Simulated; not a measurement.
# GaHg2: one candidate structure

Where does GaHg2 go from the start given, cubic Laves (C15) type (Fd-3m, No. 227)?

Computed with an electronic-structure code (DFT PBE, scalar-relativistic, plane waves, PAW, unless a step's input says otherwise).

## 1. Starting point

The structure is cubic, space group Fd-3m (No. 227). Conventional cell: a = 8.176 Å, b = 8.176 Å, c = 8.176 Å, α = 90.00°, β = 90.00°, γ = 90.00°. Ga (site symmetry -43m) is surrounded by 12 Hg at 3.39 Å and 4 Ga at 3.54 Å. Around Hg (site symmetry -3m) lie 6 Hg at 2.89 Å.

As a file:

```cif
data_structure
_symmetry_space_group_name_H-M 'P 1'
_symmetry_Int_Tables_number 1
_cell_length_a 5.7810
_cell_length_b 5.7810
_cell_length_c 5.7810
_cell_angle_alpha 60.000
_cell_angle_beta 60.000
_cell_angle_gamma 60.000
_cell_volume 136.62
loop_
_atom_site_label
_atom_site_type_symbol
_atom_site_fract_x
_atom_site_fract_y
_atom_site_fract_z
_atom_site_occupancy
Ga1 Ga 0.00000 0.00000 0.00000 1
Ga2 Ga 0.25000 0.25000 0.25000 1
Hg1 Hg 0.62500 0.62500 0.62500 1
Hg2 Hg 0.12500 0.62500 0.62500 1
Hg3 Hg 0.62500 0.62500 0.12500 1
Hg4 Hg 0.62500 0.12500 0.62500 1
```

This is candidate A: cubic Laves (C15) type (Fd-3m, No. 227).

## 2. Probe: one point at the start (candidate A)

input.yaml reads:

```yaml
crystal:
  lattice:
    - [0.0, 4.0878158756, 4.0878158756]
    - [4.0878158756, 0.0, 4.0878158756]
    - [4.0878158756, 4.0878158756, 0.0]
  atoms:
    - { symbol: Ga, position: [0.0, 0.0, 0.0] }
    - { symbol: Ga, position: [0.25, 0.25, 0.25] }
    - { symbol: Hg, position: [0.625, 0.625, 0.625] }
    - { symbol: Hg, position: [0.125, 0.625, 0.625] }
    - { symbol: Hg, position: [0.625, 0.625, 0.125] }
    - { symbol: Hg, position: [0.625, 0.125, 0.625] }
basis:
  ecutwfc: 420
kpoints:
  mp_grid: { grid: [4, 4, 4] }
hamiltonian:
  xc: pbe
scf:
  occupations: { method: gaussian, width: 0.1 }
  lower_state_search: "off"
output:
  forces: true
  stress: true
  eigenvalues: true
```

On the command line:

```console
> dft run input.yaml --threads 1 --pin off --max-ram 2560MiB --backend cpu --events-out ev --progress --plain --runs-dir out
```

The log of the run, shortened:

```text
[...]
SCF converged after 6 iterations
Free energy (F): -62818.323162 eV
[...]
E sigma→0 (E₀):  -62818.315439 eV
Entropy (-TS):   -0.015447 eV (-2.574 meV/atom)
Fermi energy:    13.124154 eV
[...]
--- Forces (eV/Å), atoms counted from 1 ---
  atom   1  Ga    -0.00000000    -0.00000000     0.00000000
  atom   2  Ga    -0.00000000    -0.00000000     0.00000000
  atom   3  Hg     0.00000000    -0.00000000     0.00000000
  atom   4  Hg     0.00000000    -0.00000000     0.00000000
  atom   5  Hg     0.00000000     0.00000000     0.00000000
  atom   6  Hg     0.00000000     0.00000000    -0.00000000
[...]
--- Stress (GPa, compression-positive) ---
        6.429200       0.000000      -0.000000
        0.000000       6.429200      -0.000000
        0.000000       0.000000       6.429200
  P = ⅓ Tr σ = 6.4292 GPa (64.292 kbar)
--- Band table (eV; the first three rows and the last of 8) ---
[...]
```

Run time: 2.9 s. Hardware: 1 thread of Arm Neoverse V2, shared host; peak memory 0.39 GiB.

From the probe: pressure 6.4 GPa, largest force 0.00 eV/Å, gap on this mesh none (metal). With stress or forces this large, a rough relaxation on a coarse mesh goes ahead of the careful one.

## 3. Rough relaxation on the coarse mesh (candidate A)

input.yaml, as its differences from that of step 2:

```diff
@@ -25 +25,6 @@
   eigenvalues: true
+relax:
+  adjacent_minimum: "off"
+  f_tol: 0.04
+  max_steps: 70
+  cell: { stress_tol: 0.4 }
```

On the command line:

```console
> dft run input.yaml --threads 1 --pin off --max-ram 2560MiB --backend cpu --events-out ev --progress --plain --runs-dir out
```

The log of the run:

```text
Warning: RAYON_NUM_THREADS=1 ignored (pool sized by the plan → 1); use --threads N
Engine: dft, aarch64-unknown-linux-gnu
Pseudopotentials: kind: paw
Pseudopotential: Ga, paw, valence charge 13, recommended cutoff 420 eV (normal), Ga.paw
Pseudopotential: Hg, paw, valence charge 20, recommended cutoff 420 eV (normal), Hg.paw
Functional definition: PBE
  parameter kappa = 0.804
  parameter beta = 0.06672455060314922
  exchange = pbe_x(kappa = kappa, mu = beta*pi^2/3)
  correlation = pbe_c(beta = beta)
Crystal: 6 atoms, lattice volume = 136.617 Å³
Basis set: ecut = 420 eV, 2685 PW (Γ), exchange–correlation on 80×80×80 points (8 copies of the dense FFT grid, shifted against one another)
Bands: 64, of which v1, the nominal top of the filled ones, is band 53 counted from 1 (52 counted from 0)
Symmetry: 48 space group operations
Space group: Fd-3m (ITA 227), of the structure as read, at distance tolerance 5.2e-5 Å
k-points: 8 of 64
Non-local potential: Ga, projectors of the file, l = 0: 2, l = 1: 2, l = 2: 3, l = 3: 1
Non-local potential: Hg, projectors of the file, l = 0: 3, l = 1: 2, l = 2: 2, l = 3: 1
PAW form: soft (Blöchl's): semilocal exchange-correlation on the pseudo side does not see the compensation charge
PAW one-centre angular grid: Ga, 590 points (default); XC on 64 Gauss nodes
PAW one-centre angular grid: Hg, 590 points (default); XC on 64 Gauss nodes
Initial density: superposition of atomic densities (neutral atoms: chi_scale 0, normalization atom), corrected by the library's trained network
Initial wavefunctions: pseudopotential atomic-orbital guess
Functional: x = pbe(κ = 0.804, μ = 0.2195149727645171), c = pbe(β = 0.06672455060314922)
SCF iter   1: F=—  HF=-62818.319545 eV  |F-HF|=—  |Δ(HF+E_count)|=         —  Δρ=1.92e-3  dr2=2.40e-3  ethr=1.77e-3  ⟨swp⟩=6.1  Hψ=1720  notcnv=0  defer=4
preconditioner: auto → Resta (q_TF=auto, 2.615 Å⁻¹)  ε∞=5.6  [insulator: Δε(μ)=0.205 eV  Ē_g=12.720 eV  σ=0.100 eV  W_gap=0.80  n_scr=50 (ndim 8)  ℏωp=27.3 eV  f_vac=0.000  D(μ)=3.08/eV (n_scr^D=14)  ε∞_Penn≈5.6]
SCF iter   2: F=—  HF=-62818.323139 eV  |F-HF|=—  |Δ(HF+E_count)|=   3.59e-3  Δρ=1.20e-3  dr2=9.34e-4  ethr=2.27e-6  ⟨swp⟩=2.2  Hψ=1007  notcnv=0  defer=6
SCF iter   3: F=—  HF=-62818.323222 eV  |F-HF|=—  |Δ(HF+E_count)|=   8.34e-5  Δρ=2.75e-4  dr2=1.05e-4  ethr=8.81e-7  ⟨swp⟩=2.0  Hψ=777  notcnv=0  defer=6
SCF iter   4: F=—  HF=-62818.323155 eV  |F-HF|=—  |Δ(HF+E_count)|=   6.70e-5  Δρ=1.07e-4  dr2=1.77e-5  ethr=9.92e-8  ⟨swp⟩=2.0  Hψ=767  notcnv=0  defer=6
SCF iter   5: F=—  HF=-62818.323162 eV  |F-HF|=—  |Δ(HF+E_count)|=   6.75e-6  Δρ=4.36e-5  dr2=2.84e-6  ethr=1.67e-8  ⟨swp⟩=2.0  Hψ=779  notcnv=0  defer=6
SCF iter   6: F=-62818.323162 eV  HF=-62818.323162 eV  |F-HF|=2.87e-9  |Δ(HF+E_count)|=   1.25e-7  Δρ=8.27e-6  dr2=9.71e-8  ethr=9.43e-11  ⟨swp⟩=7.5  Hψ=2621  notcnv=0
SCF 1 converged in 6 iterations: F = -62818.323162 eV  dr2 = 9.71e-8
relax step   1: F+E_penalty+E_count = -62818.32316203 eV  Δ(F+E_penalty+E_count) = +0.000e0 eV  max|allowed force component| = 4.626e-18 eV/Å  Δτ_max = 0.0000 Å  P = +6.429 GPa  Ω = 136.617 Å³  (6 SCF iters, dr2 threshold 1.00e-7 eV, accepted)
Crystal: 6 atoms, lattice volume = 157.262 Å³
Basis set: ecut = 420 eV, 3119 PW (Γ), exchange–correlation on 80×80×80 points (8 copies of the dense FFT grid, shifted against one another)
Initial density: handed on by an earlier stage of this run
Initial wavefunctions: those handed on with the density
iter 1 solved again at ethr=3.64e-4 eV; its pass at ethr=3.10e-3 eV (dr2=3.86e-1 eV) is discarded
SCF iter   1: F=—  HF=-62818.778361 eV  |F-HF|=—  |Δ(HF+E_count)|=         —  Δρ=8.81e-3  dr2=3.90e-1  ethr=3.64e-4  ⟨swp⟩=2.1  Hψ=2890  notcnv=0
preconditioner: auto → Resta (q_TF=auto, 2.555 Å⁻¹)  ε∞=5.4  [insulator: Δε(μ)=0.124 eV  Ē_g=12.183 eV  σ=0.100 eV  W_gap=0.61  n_scr=58 (ndim 8)  ℏωp=25.5 eV  f_vac=0.000  D(μ)=4.53/eV (n_scr^D=26)  ε∞_Penn≈5.4]
SCF iter   2: F=—  HF=-62818.683799 eV  |F-HF|=—  |Δ(HF+E_count)|=   9.46e-2  Δρ=3.78e-3  dr2=8.96e-2  ethr=3.64e-4  ⟨swp⟩=2.1  Hψ=601  notcnv=0
SCF iter   3: F=—  HF=-62818.663854 eV  |F-HF|=—  |Δ(HF+E_count)|=   1.99e-2  Δρ=1.95e-3  dr2=4.20e-3  ethr=8.45e-5  ⟨swp⟩=2.0  Hψ=825  notcnv=0  defer=1
SCF iter   4: F=—  HF=-62818.663251 eV  |F-HF|=—  |Δ(HF+E_count)|=   6.03e-4  Δρ=6.47e-4  dr2=6.85e-4  ethr=3.96e-6  ⟨swp⟩=2.1  Hψ=872  notcnv=0  defer=1
SCF iter   5: F=—  HF=-62818.662712 eV  |F-HF|=—  |Δ(HF+E_count)|=   5.39e-4  Δρ=3.07e-4  dr2=2.05e-4  ethr=6.47e-7  ⟨swp⟩=2.0  Hψ=757  notcnv=0  defer=1
SCF iter   6: F=—  HF=-62818.662703 eV  |F-HF|=—  |Δ(HF+E_count)|=   8.44e-6  Δρ=2.23e-4  dr2=9.36e-5  ethr=1.94e-7  ⟨swp⟩=2.0  Hψ=881  notcnv=0  defer=1
SCF iter   7: F=—  HF=-62818.662681 eV  |F-HF|=—  |Δ(HF+E_count)|=   2.27e-5  Δρ=7.02e-5  dr2=9.50e-6  ethr=8.83e-8  ⟨swp⟩=2.0  Hψ=668  notcnv=0  defer=1
SCF iter   8: F=-62818.662678 eV  HF=-62818.662678 eV  |F-HF|=1.79e-7  |Δ(HF+E_count)|=   2.12e-6  Δρ=1.14e-5  dr2=2.38e-7  ethr=5.66e-10  ⟨swp⟩=8.9  Hψ=2874  notcnv=0
SCF 2 converged in 8 iterations: F = -62818.662678 eV  dr2 = 2.38e-7
relax step   2: F+E_penalty+E_count = -62818.66267831 eV  Δ(F+E_penalty+E_count) = -3.395e-1 eV  max|allowed force component| = 1.118e-17 eV/Å  Δτ_max = 0.0000 Å  P = -0.083 GPa  Ω = 157.262 Å³  energy of the carried Pulay correction = -5.892e-3 eV  (8 SCF iters, dr2 threshold 6.00e-7 eV, accepted)
Basis set: ecut = 420 eV, 3119 PW (Γ), exchange–correlation on 90×90×90 points (8 copies of the dense FFT grid, shifted against one another)
Initial wavefunctions: pseudopotential atomic-orbital guess (no wavefunctions were taken with the density)
iter 1 solved again at ethr=5.47e-8 eV; its pass at ethr=3.10e-3 eV (dr2=5.80e-5 eV) is discarded
SCF iter   1: F=—  HF=-62818.651465 eV  |F-HF|=—  |Δ(HF+E_count)|=         —  Δρ=1.03e-3  dr2=5.05e-5  ethr=5.47e-8  ⟨swp⟩=3.1  Hψ=3162  notcnv=0
preconditioner: auto → Resta (q_TF=auto, 2.555 Å⁻¹)  ε∞=5.4  [insulator: Δε(μ)=0.117 eV  Ē_g=12.083 eV  σ=0.100 eV  W_gap=0.59  n_scr=58 (ndim 8)  ℏωp=25.5 eV  f_vac=0.000  D(μ)=4.70/eV (n_scr^D=26)  ε∞_Penn≈5.4]
SCF iter   2: F=—  HF=-62818.663186 eV  |F-HF|=—  |Δ(HF+E_count)|=   1.17e-2  Δρ=5.21e-4  dr2=1.29e-5  ethr=4.76e-8  ⟨swp⟩=2.0  Hψ=714  notcnv=0
SCF iter   3: F=—  HF=-62818.667196 eV  |F-HF|=—  |Δ(HF+E_count)|=   4.01e-3  Δρ=4.25e-5  dr2=2.46e-7  ethr=1.22e-8  ⟨swp⟩=2.0  Hψ=813  notcnv=0
SCF iter   4: F=—  HF=-62818.667344 eV  |F-HF|=—  |Δ(HF+E_count)|=   1.48e-4  Δρ=9.27e-6  dr2=5.35e-8  ethr=2.32e-10  ⟨swp⟩=2.0  Hψ=813  notcnv=0
SCF iter   5: F=—  HF=-62818.667344 eV  |F-HF|=—  |Δ(HF+E_count)|=   2.88e-7  Δρ=2.96e-6  dr2=8.87e-9  ethr=5.05e-11  ⟨swp⟩=2.0  Hψ=808  notcnv=0
SCF iter   6: F=-62818.667344 eV  HF=-62818.667344 eV  |F-HF|=1.30e-9  |Δ(HF+E_count)|=   4.88e-8  Δρ=9.15e-7  dr2=1.84e-9  ethr=3.62e-12  ⟨swp⟩=4.4  Hψ=1546  notcnv=0
SCF 3 converged in 6 iterations: F = -62818.667344 eV  dr2 = 1.84e-9
relax step   3: F+E_penalty+E_count = -62818.66734388 eV  Δ(F+E_penalty+E_count) = -4.666e-3 eV  max|allowed force component| = 9.348e-18 eV/Å  Δτ_max = 0.0000 Å  P = -0.089 GPa  Ω = 157.262 Å³  stress off target by 8.86e-2 GPa  SCF on the basis re-selected at this cell (its energy is not comparable with the rows above)  (6 SCF iters)
basis re-selected at this cell: Δ(F+E_penalty+E_count) = -4.666e-3 eV, ΔP = -0.006 GPa vs the last step (what re-selecting the basis moved, of the pressure what is left beyond the Pulay correction that the steps carried, after the strain that the cell walked since its last selection, with what the two solves' SCF thresholds leave and, on support functions, any second-order correction that the steps lacked; it is no measure of the basis error at this ecutwfc). The dense FFT grid was sized anew with the basis: this SCF ran on 45×45×45 points, the steps before it on 40×40×40, so part of this shift can come from that change (see relax.cell in the input reference). This SCF's stress stands 8.86e-2 GPa from its target on what of the cell is left free (relax.cell.stress_tol is 4.00e-1 GPa) and its largest allowed force component is 9.35e-18 eV/Å (relax.f_tol is 4.00e-2 eV/Å): within both
SCF converged after 6 iterations
Free energy (F): -62818.667344 eV
Harris-Foulkes:  -62818.667344 eV  (|F-HF|=1.30e-9)
Internal energy: -62818.643873 eV  (E = F + TS)
E sigma→0 (E₀):  -62818.655609 eV
Entropy (-TS):   -0.023471 eV (-3.912 meV/atom)
Fermi energy:    10.877665 eV
--- Per-component energies (eV) ---
  E_band       = -1919.918225
  E_kinetic    = 2640.198926
  E_local      = -15776.146447  (includes V_loc(G=0)·N_el)
  E_nonlocal   = 1128.665598
  E_hartree    = 6910.229437
  E_xc         = -1019.570083
  E_vxc        = -1163.504642  (∫ρ·V_xc dr)
  E_paw        = -43743.514237  (= ΣΔE_a)
  E_vpaw       = -2569.597280  (= ΣTr[D̂ρ^β])
  E_aug_tail   = 0.003429  (compensation charges beyond the density's cutoff)
  E_ewald      = -12958.510495
  E_smearing   = -0.023471  (= −TS)
  E_closure    = -0.000000  (closes the sum)
  Σ components = -62818.667344   (vs F -62818.667344, Δ=0.00e0)
--- Forces (eV/Å), atoms counted from 1 ---
  atom   1  Ga    -0.00000000     0.00000000    -0.00000000
  atom   2  Ga    -0.00000000    -0.00000000     0.00000000
  atom   3  Hg     0.00000000    -0.00000000    -0.00000000
  atom   4  Hg     0.00000000    -0.00000000     0.00000000
  atom   5  Hg     0.00000000    -0.00000000    -0.00000000
  atom   6  Hg     0.00000000    -0.00000000    -0.00000000
  max |Σ_I F_I| component: 6.36e-18 eV/Å
--- Stress (GPa, compression-positive) ---
       -0.088558      -0.000000      -0.000000
       -0.000000      -0.088558       0.000000
       -0.000000       0.000000      -0.088558
  P = ⅓ Tr σ = -0.0886 GPa (-0.886 kbar)
--- Band table (eV; the first three rows and the last of 8) ---
  k-point 0: bands = ["-104.1055", "-104.1033", "-104.1033", "-104.1033", "-52.6077", "-52.5652", "-52.5652", "-52.5652", "-52.5477", "-52.5477", "-52.5282", "-52.5282", "-52.5282", "-52.5251", "-52.5251", "-52.5251", "-4.1769", "-4.1769", "-4.1769", "-4.1749", "-4.1749", "-4.1582", "-4.1582", "-4.1571", "-4.1571", "-4.1571", "1.6046", "2.6376", "2.8748", "2.8748", "2.8748", "3.1864", "3.1864", "3.5256", "3.5256", "3.5256", "4.3889", "4.3889", "4.3889", "4.4677", "4.4677", "4.5285", "4.5285", "4.5285", "5.2111", "5.2111", "5.2111", "6.8843", "7.6558", "9.8869", "9.9979", "9.9979", "9.9979", "10.2057", "10.2057", "10.2057", "12.2996", "12.2996", "12.2996", "12.6565", "12.6565", "17.3521", "17.3521", "17.3521"]
  k-point 1: bands = ["-104.1053", "-104.1036", "-104.1033", "-104.1033", "-52.6018", "-52.5647", "-52.5629", "-52.5629", "-52.5460", "-52.5460", "-52.5346", "-52.5306", "-52.5306", "-52.5267", "-52.5267", "-52.5251", "-4.1785", "-4.1785", "-4.1759", "-4.1727", "-4.1727", "-4.1606", "-4.1606", "-4.1583", "-4.1552", "-4.1552", "1.9199", "2.9078", "2.9540", "3.0069", "3.0069", "3.3119", "3.3119", "3.4869", "3.6502", "3.6502", "4.2461", "4.2646", "4.2646", "4.3843", "4.4230", "4.4230", "4.5162", "4.5162", "4.8521", "4.8521", "5.2111", "6.0996", "7.0616", "8.0890", "9.4129", "9.4129", "10.4333", "10.5441", "10.5441", "11.8239", "11.8239", "13.5004", "13.7942", "14.9504", "14.9504", "15.6304", "16.6882", "16.6882"]
  k-point 2: bands = ["-104.1050", "-104.1039", "-104.1033", "-104.1033", "-52.5947", "-52.5636", "-52.5606", "-52.5606", "-52.5429", "-52.5405", "-52.5405", "-52.5381", "-52.5381", "-52.5270", "-52.5270", "-52.5251", "-4.1785", "-4.1785", "-4.1757", "-4.1724", "-4.1724", "-4.1614", "-4.1614", "-4.1587", "-4.1547", "-4.1547", "2.2761", "3.0889", "3.0889", "3.1799", "3.3345", "3.6927", "3.7189", "3.7189", "3.8741", "3.8741", "3.9782", "3.9957", "3.9957", "4.2059", "4.2059", "4.3483", "4.3797", "4.4723", "4.4723", "4.5183", "4.5183", "5.2110", "7.0925", "7.5099", "9.3902", "9.3902", "9.8333", "9.8333", "11.5963", "13.3903", "13.5856", "13.5856", "14.5410", "14.5410", "15.2129", "17.5861", "17.5861", "17.8750"]
  k-point 7: bands = ["-104.1044", "-104.1044", "-104.1033", "-104.1033", "-52.5803", "-52.5803", "-52.5547", "-52.5547", "-52.5436", "-52.5436", "-52.5395", "-52.5395", "-52.5314", "-52.5314", "-52.5297", "-52.5297", "-4.1811", "-4.1811", "-4.1697", "-4.1697", "-4.1671", "-4.1671", "-4.1640", "-4.1640", "-4.1524", "-4.1524", "2.9583", "2.9583", "3.2293", "3.2293", "3.5180", "3.5180", "3.6508", "3.6508", "3.9168", "3.9168", "3.9189", "3.9189", "4.1417", "4.1417", "4.2747", "4.2747", "4.3673", "4.3673", "4.5518", "4.5518", "5.2658", "5.2658", "5.5401", "5.5401", "9.0854", "9.0854", "10.8083", "10.8083", "13.5220", "13.5220", "14.4027", "14.4027", "14.7700", "14.7700", "15.6511", "15.6511", "17.6258", "17.6258"]
--- Relaxed structure (2 steps of the walk, 2 accepted, 1 SCFs on fresh bases) ---
  F+E_penalty+E_count = -62818.66734388 eV   max|allowed force component| = 9.348e-18 eV/Å   (the final SCF, on the basis selected at the relaxed cell)
  cell:  # Å, volume = 157.2617 Å³
    - [-4.808757356045215e-34, 4.28414622722145, 4.28414622722145]
    - [4.28414622722145, -2.22922526439182e-34, 4.28414622722145]
    - [4.28414622722145, 4.28414622722145, -1.942610587541444e-34]
  atoms:
    - { symbol: Ga, position: [1.817811743050535e-33, -1.5874770657453555e-33, -5.378838202978904e-34] }
    - { symbol: Ga, position: [0.24999999999999997, 0.24999999999999997, 0.24999999999999997] }
    - { symbol: Hg, position: [0.625, 0.625, 0.625] }
    - { symbol: Hg, position: [0.125, 0.625, 0.625] }
    - { symbol: Hg, position: [0.625, 0.625, 0.125] }
    - { symbol: Hg, position: [0.625, 0.125, 0.625] }
```

Wall time 12 s (1 thread of Arm Neoverse V2, shared host); peak memory 0.44 GiB.

Step by step:

| step | energy from step 1 (eV/cell) | largest force component (eV/Å) | pressure (GPa) | volume (Å³) |
| --- | --- | --- | --- | --- |
| 1 | 0.0000 | 0.0000 | 6.43 | 136.62 |
| 2 | -0.3395 | 0.0000 | -0.08 | 157.26 |
| 3 | -0.3442 | 0.0000 | -0.09 | 157.26 |

Step 1 is the start. Step 3 repeats the geometry before it on a plane-wave basis chosen anew for that cell, so its energy need not be comparable with the rows above.

Lengths and angles in the start's conventional setting:

|  | before | after | change |
| --- | --- | --- | --- |
| a (Å) | 8.176 | 8.568 | +4.8 % |
| b (Å) | 8.176 | 8.568 | +4.8 % |
| c (Å) | 8.176 | 8.568 | +4.8 % |
| volume (Å³/atom) | 22.77 | 26.21 | +15.1 % |
| shortest distance (Å) | 2.891 | 3.029 | +4.8 % |
| space group (0.01 Å) | Fd-3m | Fd-3m | same |

Forces and stress were held to the start's 48 operations: a distortion of lower symmetry was not tested.

(Continued in part 2 of 3.)
